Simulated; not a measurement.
# Zn3Se2S: properties of a relaxed candidate, part 2 of 3

The task, for Zn3Se2S: see whether it has a gap, which orbitals make up the states near it and how charge is shared, tighten the relaxation and compute its phonons.

DFT PBE, scalar-relativistic, plane waves, PAW. The steps go on from the part before.

### Step 4. Tight relaxation for the response runs, on the response runs' mesh and smearing

input.yaml reads:

```yaml
crystal:
  lattice:
    - [3.9800153247, 2.89e-08, 0.0]
    - [-1.9900076873, 3.4467943642, 0.0]
    - [0.0, 0.0, 19.6088582]
  atoms:
    - { symbol: Zn, position: [0.3333333333, 0.6666666667, 0.99705] }
    - { symbol: Zn, position: [0.3333333333, 0.6666666667, 0.339997] }
    - { symbol: Zn, position: [0.3333333333, 0.6666666667, 0.668515] }
    - { symbol: Zn, position: [0.6666666667, 0.3333333333, 0.168515] }
    - { symbol: Zn, position: [0.6666666667, 0.3333333333, 0.49705] }
    - { symbol: Zn, position: [0.6666666667, 0.3333333333, 0.839997] }
    - { symbol: Se, position: [0.3333333333, 0.6666666667, 0.124015] }
    - { symbol: Se, position: [0.3333333333, 0.6666666667, 0.795032] }
    - { symbol: Se, position: [0.6666666667, 0.3333333333, 0.295032] }
    - { symbol: Se, position: [0.6666666667, 0.3333333333, 0.624015] }
    - { symbol: S, position: [0.3333333333, 0.6666666667, 0.460392] }
    - { symbol: S, position: [0.6666666667, 0.3333333333, 0.960392] }
basis:
  ecutwfc: 420
kpoints:
  mp_grid: { grid: [12, 12, 2] }
hamiltonian:
  xc: pbe
scf:
  occupations: { method: fixed }
output:
  forces: true
  stress: true
  eigenvalues: true
relax:
  adjacent_minimum: "off"
  f_tol: 0.001
  max_steps: 60
  cell: { stress_tol: 0.01 }
```

Run with:

```sh
$ dft run input.yaml --threads 4 --pin off --max-ram 8192MiB --backend cpu --events-out ev --progress --plain --runs-dir out
```

Output:

```text
Warning: RAYON_NUM_THREADS=4 ignored (pool sized by the plan → 4); use --threads N
Engine: dft, aarch64-unknown-linux-gnu
Pseudopotentials: kind: paw
Pseudopotential: Zn, paw, valence charge 12, recommended cutoff 420 eV (normal), Zn.paw
Pseudopotential: Se, paw, valence charge 16, recommended cutoff 420 eV (normal), Se.paw
Pseudopotential: S, paw, valence charge 6, recommended cutoff 420 eV (normal), S.paw
Functional definition: PBE
  parameter kappa = 0.804
  parameter beta = 0.06672455060314922
  exchange = pbe_x(kappa = kappa, mu = beta*pi^2/3)
  correlation = pbe_c(beta = beta)
Crystal: 12 atoms, lattice volume = 269.000 Å³
Basis set: ecut = 420 eV, 5309 PW (Γ), exchange–correlation on 54×54×270 points (8 copies of the dense FFT grid, shifted against one another)
Bands: 89, of which v1, the nominal top of the filled ones, is band 74 counted from 1 (73 counted from 0)
Symmetry: 12 space group operations
Space group: P63mc (ITA 186), of the structure as read, at distance tolerance 6.5e-5 Å
k-points: 38 of 288
Non-local potential: Zn, projectors of the file, l = 0: 2, l = 1: 2, l = 2: 3, l = 3: 1
Non-local potential: Se, projectors of the file, l = 0: 2, l = 1: 2, l = 2: 3, l = 3: 1
Non-local potential: S, projectors of the file, l = 0: 2, l = 1: 2, l = 2: 2
PAW form: soft (Blöchl's): semilocal exchange-correlation on the pseudo side does not see the compensation charge
PAW one-centre angular grid: Zn, 590 points (default); XC on 64 Gauss nodes
PAW one-centre angular grid: Se, 590 points (default); XC on 64 Gauss nodes
PAW one-centre angular grid: S, 110 points (default); XC on 64 Gauss nodes
Initial density: superposition of atomic densities (neutral atoms: chi_scale 0, normalization atom), corrected by the library's trained network
Initial wavefunctions: pseudopotential atomic-orbital guess
Functional: x = pbe(κ = 0.804, μ = 0.2195149727645171), c = pbe(β = 0.06672455060314922)
SCF iter   1: F=—  HF=-43603.439219 eV  |F-HF|=—  |Δ(HF+E_count)|=         —  Δρ=7.34e-4  dr2=2.58e-3  ethr=1.77e-3  ⟨swp⟩=4.9  Hψ=11655  notcnv=0  defer=477
preconditioner: auto → Resta (q_TF=auto, 2.470 Å⁻¹)  ε∞=5.8  [insulator: Δε(μ)=1.290 eV  Ē_g=10.700 eV  n_scr=80 (ndim 8)  ℏωp=23.5 eV  f_vac=0.092  ε∞_Penn≈5.8]
SCF iter   2: F=—  HF=-43603.438669 eV  |F-HF|=—  |Δ(HF+E_count)|=   5.49e-4  Δρ=4.09e-4  dr2=7.64e-4  ethr=1.74e-6  ⟨swp⟩=2.0  Hψ=6808  notcnv=0  defer=493
SCF iter   3: F=—  HF=-43603.438860 eV  |F-HF|=—  |Δ(HF+E_count)|=   1.91e-4  Δρ=2.26e-4  dr2=9.15e-5  ethr=5.16e-7  ⟨swp⟩=2.0  Hψ=5940  notcnv=0  defer=493
SCF iter   4: F=—  HF=-43603.438835 eV  |F-HF|=—  |Δ(HF+E_count)|=   2.48e-5  Δρ=7.73e-5  dr2=2.30e-5  ethr=6.18e-8  ⟨swp⟩=2.0  Hψ=5863  notcnv=0  defer=345
SCF iter   5: F=—  HF=-43603.438817 eV  |F-HF|=—  |Δ(HF+E_count)|=   1.76e-5  Δρ=5.02e-5  dr2=8.91e-6  ethr=1.55e-8  ⟨swp⟩=2.0  Hψ=5863  notcnv=0  defer=346
SCF iter   6: F=—  HF=-43603.438817 eV  |F-HF|=—  |Δ(HF+E_count)|=   6.64e-7  Δρ=1.61e-5  dr2=1.31e-6  ethr=6.02e-9  ⟨swp⟩=2.0  Hψ=5863  notcnv=0  defer=353
SCF iter   7: F=—  HF=-43603.438818 eV  |F-HF|=—  |Δ(HF+E_count)|=   7.25e-7  Δρ=5.92e-6  dr2=1.04e-7  ethr=8.84e-10  ⟨swp⟩=2.0  Hψ=5863  notcnv=0  defer=354
SCF iter   8: F=-43603.438818 eV  HF=-43603.438818 eV  |F-HF|=4.25e-8  |Δ(HF+E_count)|=   1.36e-7  Δρ=3.99e-6  dr2=3.16e-8  ethr=6.76e-11  ⟨swp⟩=11.6  Hψ=17901  notcnv=0
SCF 1 converged in 8 iterations: F = -43603.438818 eV  dr2 = 3.16e-8
relax step   1: F+E_penalty+E_count = -43603.43881761 eV  Δ(F+E_penalty+E_count) = +0.000e0 eV  max|allowed force component| = 4.180e-3 eV/Å  Δτ_max = 0.0000 Å  P = -0.002 GPa  Ω = 269.000 Å³  (8 SCF iters, dr2 threshold 1.00e-7 eV, accepted)
Crystal: 12 atoms, lattice volume = 268.993 Å³
Initial density: handed on by an earlier stage of this run
Initial wavefunctions: those handed on with the density
iter 1 solved again at ethr=2.51e-10 eV; its pass at ethr=3.10e-3 eV (dr2=3.71e-7 eV) is discarded
SCF iter   1: F=—  HF=-43603.438849 eV  |F-HF|=—  |Δ(HF+E_count)|=         —  Δρ=1.45e-5  dr2=3.84e-7  ethr=2.51e-10  ⟨swp⟩=2.0  Hψ=12312  notcnv=0  defer=4
preconditioner: auto → Resta (q_TF=auto, 2.470 Å⁻¹)  ε∞=5.9  [insulator: Δε(μ)=1.302 eV  Ē_g=10.683 eV  n_scr=80 (ndim 8)  ℏωp=23.5 eV  f_vac=0.090  ε∞_Penn≈5.9]
SCF iter   2: F=—  HF=-43603.438822 eV  |F-HF|=—  |Δ(HF+E_count)|=   2.68e-5  Δρ=7.14e-6  dr2=8.52e-8  ethr=2.51e-10  ⟨swp⟩=2.0  Hψ=4875  notcnv=0  defer=4
SCF iter   3: F=—  HF=-43603.438822 eV  |F-HF|=—  |Δ(HF+E_count)|=   9.44e-9  Δρ=3.03e-6  dr2=1.88e-8  ethr=5.76e-11  ⟨swp⟩=2.0  Hψ=4875  notcnv=0  defer=4
SCF iter   4: F=—  HF=-43603.438822 eV  |F-HF|=—  |Δ(HF+E_count)|=   4.38e-9  Δρ=8.89e-7  dr2=3.69e-9  ethr=1.27e-11  ⟨swp⟩=2.0  Hψ=4867  notcnv=0  defer=4
SCF iter   5: F=-43603.438822 eV  HF=-43603.438822 eV  |F-HF|=1.31e-10  |Δ(HF+E_count)|=   1.46e-9  Δρ=2.81e-7  dr2=4.11e-10  ethr=1.00e-12  ⟨swp⟩=7.2  Hψ=15574  notcnv=0
SCF 2 converged in 5 iterations: F = -43603.438822 eV  dr2 = 4.11e-10
relax step   2: F+E_penalty+E_count = -43603.43882240 eV  Δ(F+E_penalty+E_count) = -4.785e-6 eV  max|allowed force component| = 2.220e-3 eV/Å  Δτ_max = 0.0002 Å  P = +0.000 GPa  Ω = 268.993 Å³  energy of the carried Pulay correction = +2.528e-6 eV  (5 SCF iters, dr2 threshold 1.09e-9 eV, accepted)
Crystal: 12 atoms, lattice volume = 268.994 Å³
iter 1 solved again at ethr=2.54e-10 eV; its pass at ethr=3.10e-3 eV (dr2=3.76e-7 eV) is discarded
SCF iter   1: F=—  HF=-43603.438850 eV  |F-HF|=—  |Δ(HF+E_count)|=         —  Δρ=1.39e-5  dr2=3.99e-7  ethr=2.54e-10  ⟨swp⟩=2.1  Hψ=12312  notcnv=0  defer=2
SCF iter   2: F=—  HF=-43603.438823 eV  |F-HF|=—  |Δ(HF+E_count)|=   2.69e-5  Δρ=6.61e-6  dr2=9.12e-8  ethr=2.54e-10  ⟨swp⟩=2.0  Hψ=4585  notcnv=0  defer=2
SCF iter   3: F=—  HF=-43603.438823 eV  |F-HF|=—  |Δ(HF+E_count)|=   2.18e-8  Δρ=1.47e-6  dr2=6.10e-9  ethr=6.16e-11  ⟨swp⟩=2.0  Hψ=4800  notcnv=0  defer=2
SCF iter   4: F=—  HF=-43603.438823 eV  |F-HF|=—  |Δ(HF+E_count)|=  4.87e-10  Δρ=1.18e-6  dr2=3.16e-9  ethr=4.12e-12  ⟨swp⟩=2.0  Hψ=4912  notcnv=0  defer=2
SCF iter   5: F=—  HF=-43603.438823 eV  |F-HF|=—  |Δ(HF+E_count)|=   1.10e-9  Δρ=4.11e-7  dr2=6.21e-10  ethr=2.14e-12  ⟨swp⟩=2.0  Hψ=4805  notcnv=0  defer=2
SCF iter   6: F=-43603.438823 eV  HF=-43603.438823 eV  |F-HF|=4.37e-11  |Δ(HF+E_count)|=  1.02e-10  Δρ=1.55e-7  dr2=9.48e-11  ethr=1.00e-12  ⟨swp⟩=7.3  Hψ=15694  notcnv=0
SCF 3 converged in 6 iterations: F = -43603.438823 eV  dr2 = 9.48e-11
relax step   3: F+E_penalty+E_count = -43603.43882285 eV  Δ(F+E_penalty+E_count) = -4.567e-7 eV  max|allowed force component| = 2.160e-4 eV/Å  Δτ_max = 0.0002 Å  P = -0.000 GPa  Ω = 268.994 Å³  energy of the carried Pulay correction = +1.923e-6 eV  (6 SCF iters, dr2 threshold 3.08e-10 eV, accepted)
Initial wavefunctions: pseudopotential atomic-orbital guess (no wavefunctions were taken with the density)
iter 1 solved again at ethr=1.54e-8 eV; its pass at ethr=3.10e-3 eV (dr2=2.27e-5 eV) is discarded
SCF iter   1: F=—  HF=-43603.438791 eV  |F-HF|=—  |Δ(HF+E_count)|=         —  Δρ=4.97e-7  dr2=4.52e-10  ethr=1.54e-8  ⟨swp⟩=3.1  Hψ=21281  notcnv=0  defer=490
eigensolver tolerance schedule: the retry pair's looser diagonalisation over-reported the residual by 50273.97 of it (diagonalisation noise at 0.33 of the residual, at the tolerance the schedule requests for it); recorded, not acted on — ethr = c·dr2/N_el stays at c = 1.0e-1
preconditioner: auto → Resta (q_TF=auto, 2.470 Å⁻¹)  ε∞=5.8  [insulator: Δε(μ)=1.302 eV  Ē_g=10.697 eV  n_scr=80 (ndim 8)  ℏωp=23.5 eV  f_vac=0.090  ε∞_Penn≈5.8]
SCF iter   2: F=—  HF=-43603.438821 eV  |F-HF|=—  |Δ(HF+E_count)|=   3.05e-5  Δρ=4.07e-7  dr2=3.09e-10  ethr=1.00e-12  ⟨swp⟩=3.0  Hψ=8660  notcnv=0  defer=426
SCF iter   3: F=—  HF=-43603.438821 eV  |F-HF|=—  |Δ(HF+E_count)|=  1.16e-10  Δρ=2.20e-7  dr2=1.11e-10  ethr=1.00e-12  ⟨swp⟩=1.0  Hψ=3051  notcnv=0  defer=426
SCF iter   4: F=—  HF=-43603.438821 eV  |F-HF|=—  |Δ(HF+E_count)|=  7.28e-12  Δρ=1.24e-7  dr2=3.63e-11  ethr=1.00e-12  ⟨swp⟩=1.0  Hψ=3051  notcnv=0  defer=426
SCF iter   5: F=—  HF=-43603.438821 eV  |F-HF|=—  |Δ(HF+E_count)|=  1.46e-11  Δρ=8.03e-8  dr2=1.02e-11  ethr=1.00e-12  ⟨swp⟩=1.0  Hψ=3051  notcnv=0  defer=426
SCF iter   6: F=-43603.438821 eV  HF=-43603.438821 eV  |F-HF|=7.28e-12  |Δ(HF+E_count)|=  1.46e-11  Δρ=5.53e-8  dr2=4.39e-12  ethr=1.00e-12  ⟨swp⟩=12.6  Hψ=20684  notcnv=0
SCF 4 converged in 6 iterations: F = -43603.438821 eV  dr2 = 4.39e-12
relax step   4: F+E_penalty+E_count = -43603.43882132 eV  Δ(F+E_penalty+E_count) = +1.535e-6 eV  max|allowed force component| = 2.156e-4 eV/Å  Δτ_max = 0.0000 Å  P = -0.000 GPa  Ω = 268.994 Å³  stress off target by 6.41e-4 GPa  SCF on the basis re-selected at this cell (its energy is not comparable with the rows above)  (6 SCF iters)
basis re-selected at this cell: Δ(F+E_penalty+E_count) = +1.535e-6 eV, ΔP = -0.000 GPa vs the last step (what re-selecting the basis moved, of the pressure what is left beyond the Pulay correction that the steps carried, after the strain that the cell walked since its last selection, with what the two solves' SCF thresholds leave and, on support functions, any second-order correction that the steps lacked; it is no measure of the basis error at this ecutwfc). This SCF's stress stands 6.41e-4 GPa from its target on what of the cell is left free (relax.cell.stress_tol is 1.00e-2 GPa) and its largest allowed force component is 2.16e-4 eV/Å (relax.f_tol is 1.00e-3 eV/Å): within both
SCF converged after 6 iterations
Free energy (F): -43603.438821 eV
Harris-Foulkes:  -43603.438821 eV  (|F-HF|=7.28e-12)
Internal energy: -43603.438821 eV  (E = F + TS)
E sigma→0 (E₀):  -43603.438821 eV
Fermi energy:    6.217118 eV
--- Per-component energies (eV) ---
  E_band       = -1565.449247
  E_kinetic    = 1472.776409
  E_local      = -22805.958136  (includes V_loc(G=0)·N_el)
  E_nonlocal   = 1360.842542
  E_hartree    = 10402.609177
  E_xc         = -1432.176712
  E_vxc        = -876.746005  (∫ρ·V_xc dr)
  E_paw        = -19816.871014  (= ΣΔE_a)
  E_vpaw       = -1521.577767  (= ΣTr[D̂ρ^β])
  E_aug_tail   = -0.004406  (compensation charges beyond the density's cutoff)
  E_ewald      = -12784.656682
  E_smearing   = -0.000000  (= −TS)
  E_closure    = -0.000000  (closes the sum)
  Σ components = -43603.438821   (vs F -43603.438821, Δ=0.00e0)
--- Forces (eV/Å), atoms counted from 1 ---
  atom   1  Zn     0.00000000     0.00000000    -0.00013598
  atom   2  Zn     0.00000000     0.00000000     0.00017868
  atom   3  Zn     0.00000000     0.00000000    -0.00016164
  atom   4  Zn    -0.00000000    -0.00000000    -0.00016164
  atom   5  Zn    -0.00000000    -0.00000000    -0.00013598
  atom   6  Zn     0.00000000    -0.00000000     0.00017868
  atom   7  Se     0.00000000     0.00000000     0.00012839
  atom   8  Se     0.00000000     0.00000000     0.00020622
  atom   9  Se    -0.00000000    -0.00000000     0.00020622
  atom  10  Se    -0.00000000    -0.00000000     0.00012839
  atom  11  S      0.00000000     0.00000000    -0.00021561
  atom  12  S     -0.00000000    -0.00000000    -0.00021561
  max |Σ_I F_I| component: 9.02e-8 eV/Å
--- Stress (GPa, compression-positive) ---
       -0.000163      -0.000000       0.000000
       -0.000000      -0.000163      -0.000000
        0.000000      -0.000000      -0.000641
  P = ⅓ Tr σ = -0.0003 GPa (-0.003 kbar)
--- Band table (eV; the first three rows and the last of 38) ---
  k-point 0: bands = ["-40.5590", "-40.5590", "-40.5581", "-40.5581", "-40.5550", "-40.5550", "-40.5550", "-40.5550", "-40.5535", "-40.5535", "-40.5535", "-40.5535", "-40.5478", "-40.5478", "-40.5478", "-40.5478", "-40.5453", "-40.5453", "-40.5453", "-40.5453", "-6.9519", "-6.7896", "-6.7660", "-6.4071", "-6.3716", "-6.1696", "-0.3593", "-0.3593", "-0.3591", "-0.3591", "-0.3219", "-0.3093", "-0.2454", "-0.2109", "-0.2109", "-0.2034", "-0.2034", "-0.1770", "-0.1770", "-0.1688", "-0.1688", "-0.1345", "-0.1149", "0.0086", "0.0086", "0.0101", "0.0101", "0.1145", "0.1145", "0.1174", "0.1174", "0.1390", "0.1390", "0.1400", "0.1400", "0.2449", "1.0056", "2.1017", "2.2309", "4.1365", "4.3120", "5.0336", "5.0336", "5.0719", "5.0719", "5.6994", "5.6994", "5.8384", "5.8384", "5.9816", "6.1130", "6.1130", "6.2171", "6.2171", "7.5189", "8.4678", "8.7342", "8.9324", "9.0064", "9.0750", "11.7629", "11.9780", "11.9780", "12.0897", "12.0897", "12.2113", "12.2811", "12.3070", "12.3070"]
  k-point 1: bands = ["-40.5590", "-40.5590", "-40.5581", "-40.5581", "-40.5550", "-40.5550", "-40.5550", "-40.5550", "-40.5535", "-40.5535", "-40.5535", "-40.5535", "-40.5478", "-40.5478", "-40.5478", "-40.5478", "-40.5453", "-40.5453", "-40.5453", "-40.5453", "-6.9066", "-6.9066", "-6.5913", "-6.5913", "-6.2300", "-6.2300", "-0.3592", "-0.3592", "-0.3592", "-0.3592", "-0.3154", "-0.3154", "-0.2213", "-0.2213", "-0.2076", "-0.2076", "-0.2076", "-0.2076", "-0.1724", "-0.1724", "-0.1724", "-0.1724", "0.0093", "0.0093", "0.0093", "0.0093", "0.0715", "0.0715", "0.1159", "0.1159", "0.1159", "0.1159", "0.1395", "0.1395", "0.1395", "0.1395", "1.3843", "1.3843", "3.1401", "3.1401", "5.0518", "5.0518", "5.0518", "5.0518", "5.3156", "5.3156", "5.7618", "5.7618", "5.7618", "5.7618", "6.1731", "6.1731", "6.1731", "6.1731", "8.0888", "8.0888", "8.6903", "8.6903", "9.1421", "9.1421", "12.0166", "12.0166", "12.0166", "12.0166", "12.0378", "12.0378", "12.4980", "12.4980", "12.4980"]
  k-point 2: bands = ["-40.5590", "-40.5590", "-40.5581", "-40.5581", "-40.5550", "-40.5550", "-40.5550", "-40.5550", "-40.5535", "-40.5535", "-40.5535", "-40.5535", "-40.5478", "-40.5478", "-40.5478", "-40.5478", "-40.5453", "-40.5453", "-40.5452", "-40.5452", "-6.9116", "-6.7531", "-6.7281", "-6.3770", "-6.3444", "-6.1469", "-0.3587", "-0.3580", "-0.3494", "-0.3494", "-0.3164", "-0.3018", "-0.2401", "-0.2089", "-0.2034", "-0.2024", "-0.1957", "-0.1753", "-0.1680", "-0.1651", "-0.1596", "-0.1301", "-0.1129", "0.0075", "0.0088", "0.0104", "0.0118", "0.1118", "0.1142", "0.1176", "0.1176", "0.1275", "0.1395", "0.1410", "0.1419", "0.2565", "1.0638", "2.1241", "2.2465", "4.0596", "4.1591", "4.7404", "4.7716", "4.9421", "4.9863", "5.3093", "5.5526", "5.5971", "5.6513", "5.7541", "5.8053", "5.9329", "6.0347", "6.1526", "8.0110", "8.7854", "9.0983", "9.2739", "9.3323", "9.4713", "11.5412", "11.7017", "11.7549", "12.1090", "12.2320", "12.2486", "12.4090", "12.4227", "12.4661"]
  k-point 37: bands = ["-40.5588", "-40.5588", "-40.5580", "-40.5580", "-40.5551", "-40.5551", "-40.5551", "-40.5551", "-40.5536", "-40.5536", "-40.5536", "-40.5536", "-40.5477", "-40.5477", "-40.5477", "-40.5477", "-40.5451", "-40.5451", "-40.5451", "-40.5451", "-6.0095", "-6.0095", "-5.9476", "-5.9476", "-5.9407", "-5.9407", "-0.2649", "-0.2649", "-0.1952", "-0.1952", "-0.1729", "-0.1729", "-0.1335", "-0.1335", "-0.0877", "-0.0877", "-0.0444", "-0.0444", "-0.0086", "-0.0086", "0.0105", "0.0105", "0.0369", "0.0369", "0.0640", "0.0640", "0.0997", "0.0997", "0.1083", "0.1083", "0.2927", "0.2927", "0.3099", "0.3099", "0.3575", "0.3575", "1.4186", "1.4186", "1.6725", "1.6725", "1.7736", "1.7736", "2.5570", "2.5570", "3.2397", "3.2397", "3.9894", "3.9894", "4.0189", "4.0189", "4.1914", "4.1914", "4.8390", "4.8390", "10.0409", "10.0409", "10.4586", "10.4586", "10.9544", "10.9544", "11.2601", "11.2601", "12.1800", "12.1800", "12.7414", "12.7414", "13.5754", "13.5754", "13.5978"]
--- Relaxed structure (3 steps of the walk, 3 accepted, 1 SCFs on fresh bases) ---
  F+E_penalty+E_count = -43603.43882132 eV   max|allowed force component| = 2.156e-4 eV/Å   (the final SCF, on the basis selected at the relaxed cell)
  cell:  # Å, volume = 268.9944 Å³
    - [3.97999880909009, 2.885476960002548e-8, -2.289700140299651e-21]
    - [-1.9899994295340084, 3.4467800612764457, 2.123341020870846e-21]
    - [-1.1280962978606214e-20, 5.566647705949515e-21, 19.60860894684214]
  atoms:
    - { symbol: Zn, position: [0.3333333333333333, 0.6666666666666664, 0.9970455973438914] }
    - { symbol: Zn, position: [0.3333333333333333, 0.6666666666666664, 0.33997669326030483] }
    - { symbol: Zn, position: [0.3333333333333333, 0.6666666666666664, 0.6685109131563204] }
    - { symbol: Zn, position: [0.6666666666666666, 0.3333333333333333, 0.1685109131563204] }
    - { symbol: Zn, position: [0.6666666666666666, 0.3333333333333333, 0.4970455973438915] }
    - { symbol: Zn, position: [0.6666666666666666, 0.3333333333333333, 0.8399766932603049] }
    - { symbol: Se, position: [0.3333333333333333, 0.6666666666666664, 0.12402041552789134] }
    - { symbol: Se, position: [0.3333333333333333, 0.6666666666666664, 0.795037767794474] }
    - { symbol: Se, position: [0.6666666666666666, 0.3333333333333333, 0.29503776779447405] }
    - { symbol: Se, position: [0.6666666666666666, 0.3333333333333333, 0.6240204155278913] }
    - { symbol: S, position: [0.3333333333333333, 0.6666666666666664, 0.46040961291711774] }
    - { symbol: S, position: [0.6666666666666666, 0.3333333333333333, 0.9604096129171177] }
```

Run time: 1.8 min. Hardware: 4 threads of Arm Neoverse V2, shared host; peak memory 1.2 GiB.

Step by step:

| step | energy from step 1 (eV/cell) | largest force component (eV/Å) | pressure (GPa) | volume (Å³) |
| --- | --- | --- | --- | --- |
| 1 | 0.0000 | 0.0042 | 0.00 | 269.00 |
| 2 | 0.0000 | 0.0022 | 0.00 | 268.99 |
| 3 | 0.0000 | 0.0002 | 0.00 | 268.99 |
| 4 | 0.0000 | 0.0002 | 0.00 | 268.99 |

Step 1 is the start. Step 4 repeats the geometry before it on a plane-wave basis chosen anew for that cell, so its energy need not be comparable with the rows above.

|  | before | after | change |
| --- | --- | --- | --- |
| a (Å) | 3.980 | 3.980 | 0.0 % |
| b (Å) | 3.980 | 3.980 | 0.0 % |
| c (Å) | 19.609 | 19.609 | 0.0 % |
| volume (Å³/atom) | 22.42 | 22.42 | 0.0 % |
| shortest distance (Å) | 2.361 | 2.362 | 0.0 % |
| space group (0.01 Å) | P6_3mc | P6_3mc | same |

Forces and stress were held to the start's 12 operations: a distortion of lower symmetry was not tested.

(Continued in part 3 of 3.)
